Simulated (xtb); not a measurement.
**triplet AlAsH3Cl3 at GFN1-xTB**

What is the solvation energy at fixed shape (ALPB, acetonitrile) of triplet AlAsH3Cl3 at GFN1-xTB? 

The results are computed with xtb 6.7.1.

4 further runs of the same task are left out: 1 that didn't finish, 3 set aside as unsound or not needed.

### 1 The structure to begin with

The species is AlAsH3Cl3 (8 atoms), meant as a triplet with charge 0. As SMILES of the parent species, `[Cl][Al]([Cl])([Cl])<-[AsH3]`. The shape comes from GFN2-xTB, which is rough for such elements, and wasn't checked as a minimum. That shape belongs to the parent species and isn't relaxed for this state.

Bond lengths: Al1–As2 2.754 Å, Al1–Cl6 2.040 Å, Al1–Cl7 2.038 Å, Al1–Cl8 2.039 Å, As2–H3 1.494 Å, As2–H4 1.492 Å, As2–H5 1.493 Å. Some angles: As2–Al1–Cl6 95.1°, As2–Al1–Cl7 95.4°, As2–Al1–Cl8 95.0°, Cl6–Al1–Cl7 119.2°, Cl6–Al1–Cl8 119.1°, Cl7–Al1–Cl8 119.2°, Al1–As2–H3 124.8°, Al1–As2–H4 123.9°, Al1–As2–H5 124.5°, H3–As2–H4 91.2°.

### 2 A single-point energy at GFN1-xTB

input.inp

```
$chrg 0
$spin 2
$end
```

coord

```
$coord
     -0.010639158082      0.022374357316     -3.070105753851  al
      0.005234541365     -0.005858150986      2.134880294773  as
      1.379991399769      1.855181931068      3.751900042354  h
      0.958280117798     -2.154760213605      3.691939032420  h
     -2.303670632225      0.217488579683      3.739881384202  h
      3.827016655808     -0.046543954450     -3.423276669282  cl
     -1.870110767452      3.378773619047     -3.406401414989  cl
     -1.986121054243     -3.266675065334     -3.418798018367  cl
$end
```

Command:

```bash
$ xtb -I input.inp --gfn1 --dipole -v --scc -- coord > out.txt
```

The program printed:

```text
* xtb version 6.7.1
[...]
[WARNING] Please study the warnings concerning your input carefully
-1- prog_main_parseArguments: The use of '--gfn1' is discouraged, please use '--gfn 1' next time
########################################################################
[...]
          :  # basis functions                  56          :
[...]
          :  # electrons                        32          :
[...]
          :  Hamiltonian                  GFN1-xTB          :
[...]
          :  net charge                          0          :
          :  unpaired electrons                  2          :
[...]
   *** convergence criteria satisfied after 19 iterations ***
[...]
         ::                     SUMMARY                     ::
         :::::::::::::::::::::::::::::::::::::::::::::::::::::
         :: total energy             -18.045418407226 Eh    ::
         :: gradient norm              0.132796516262 Eh/a0 ::
         :: HOMO-LUMO gap              0.096684632101 eV    ::
         ::.................................................::
         :: HOMO orbital eigv.        -6.264082242098 eV    ::
         :: LUMO orbital eigv.        -6.167397609997 eV    ::
         ::.................................................::
         :: SCC energy               -18.096615697308 Eh    ::
         :: -> electrostatic           0.009244481312 Eh    ::
         :: repulsion energy           0.055679883824 Eh    ::
         :: dispersion energy         -0.004482593742 Eh    ::
         :: halogen bond corr.         0.000000000000 Eh    ::
         :: add. restraining           0.000000000000 Eh    ::
         :: total charge              -0.000000000002 e     ::
         ::.................................................::
[...]
        17        0.8204           -0.2302008              -6.2641 (HOMO)
        18        0.0979           -0.2266477              -6.1674 (LUMO)
[...]
     #   Z sym  total        # sym  WBO       # sym  WBO       # sym  WBO
 ---------------------------------------------------------------------------
     1  13      3.584 --     7      1.059     6      1.055     8      1.054
                             2      0.362
     2  33      3.233 --     5      0.902     4      0.899     3      0.899
                             1      0.362
     3   1      0.956 --     2      0.899
     4   1      0.956 --     2      0.899
     5   1      0.958 --     2      0.902
     6  17      1.261 --     1      1.055
     7  17      1.263 --     1      1.059
     8  17      1.259 --     1      1.054
 ---------------------------------------------------------------------------
[...]
          | TOTAL ENERGY              -18.045418407226 Eh   |
          | GRADIENT NORM               0.132796516262 Eh/α |
          | HOMO-LUMO GAP               0.096684632101 eV   |
           -------------------------------------------------
[...]
```

Standard error:

```text
normal termination of xtb
```

It took 0.055 s on 1 thread of Arm Neoverse N1, shared host.

### 3 Energy and one-electron properties at GFN1-xTB (ALPB acetonitrile)

.CHRG

```
0
```

.UHF

```
2
```

geo.gen

```
8 C
 Al As H Cl
   1  1     -0.00563000      0.01184000     -1.62463000
   2  2      0.00277000     -0.00310000      1.12973000
   3  3      0.73026000      0.98172000      1.98542000
   4  3      0.50710000     -1.14025000      1.95369000
   5  3     -1.21905000      0.11509000      1.97906000
   6  4      2.02517000     -0.02463000     -1.81152000
   7  4     -0.98962000      1.78797000     -1.80259000
   8  4     -1.05101000     -1.72865000     -1.80915000
```

Command:

```bash
$ xtb geo.gen --lmo --molden --gfn 1 --alpb acetonitrile --parallel 1 | tee out.txt
```

The program printed, cut to the lines that bear on the results:

```text
* xtb version 6.7.1
[...]
      * Solvation model:               ALPB
        Solvent                        acetonitrile
[...]
        Solvent mass                       4.1050E+01 g/mol
[...]
          :  # basis functions                  56          :
[...]
          :  # electrons                        32          :
[...]
          :  Hamiltonian                  GFN1-xTB          :
[...]
          :  net charge                          0          :
          :  unpaired electrons                  2          :
[...]
   *** convergence criteria satisfied after 18 iterations ***
[...]
         ::                     SUMMARY                     ::
         :::::::::::::::::::::::::::::::::::::::::::::::::::::
         :: total energy             -18.057480824575 Eh    ::
         :: w/o Gsasa/hb/shift       -18.048909142000 Eh    ::
         :: gradient norm              0.137977239336 Eh/a0 ::
         :: HOMO-LUMO gap              0.103799721926 eV    ::
         ::.................................................::
         :: SCC energy               -18.108678114660 Eh    ::
         :: -> electrostatic           0.014828998754 Eh    ::
         :: -> Gsolv                  -0.013356564252 Eh    ::
         ::    -> Gelec               -0.004784881676 Eh    ::
         ::    -> Gsasa               -0.014505067413 Eh    ::
         ::    -> Ghb                 -0.000348188177 Eh    ::
         ::    -> Gshift               0.006281573015 Eh    ::
         :: repulsion energy           0.055679883827 Eh    ::
         :: dispersion energy         -0.004482593742 Eh    ::
         :: halogen bond corr.         0.000000000000 Eh    ::
[...]
        17        0.8409           -0.2333023              -6.3485 (HOMO)
        18        0.0871           -0.2294878              -6.2447 (LUMO)
[...]
          | TOTAL ENERGY              -18.057480824575 Eh   |
          | GRADIENT NORM               0.137977239336 Eh/α |
          | HOMO-LUMO GAP               0.103799721926 eV   |
           -------------------------------------------------
[...]
```

Standard error:

```text
normal termination of xtb
```

It took 0.075 s on 1 thread of Arm Neoverse N1, shared host.

Atomic charges (e):

```tsv
atom	Mulliken
Al1	+0.143
As2	+0.109
H3	+0.068
H4	+0.071
H5	+0.070
Cl6	-0.153
Cl7	-0.153
Cl8	-0.154
```

### 4 Outcome

Level: GFN1-xTB.

```
                                        quantity          value
                         gas phase: total energy   -18.04542 Eh
                        gas phase: dipole moment         4.28 D
          gas phase: HOMO energy (partly filled)       -6.26 eV
                          gas phase: LUMO energy       -6.17 eV
                    gas phase: dispersion energy  -11.77 kJ/mol
                ALPB, acetonitrile: total energy   -18.05748 Eh
               ALPB, acetonitrile: dipole moment         5.76 D
 ALPB, acetonitrile: HOMO energy (partly filled)       -6.35 eV
                 ALPB, acetonitrile: LUMO energy       -6.24 eV
           ALPB, acetonitrile: dispersion energy  -11.77 kJ/mol
  ALPB, acetonitrile: solvent term in the energy   -35.1 kJ/mol
energy change from gas to solvent at fixed shape      -0.328 eV
```

**Reading.** The solvent model (ALPB, acetonitrile) lowers the energy by 0.33 eV (−7.6 kcal/mol) at the same shape. Mulliken charges (gas phase) run from -0.13 on Cl8 to +0.15 on Al1.
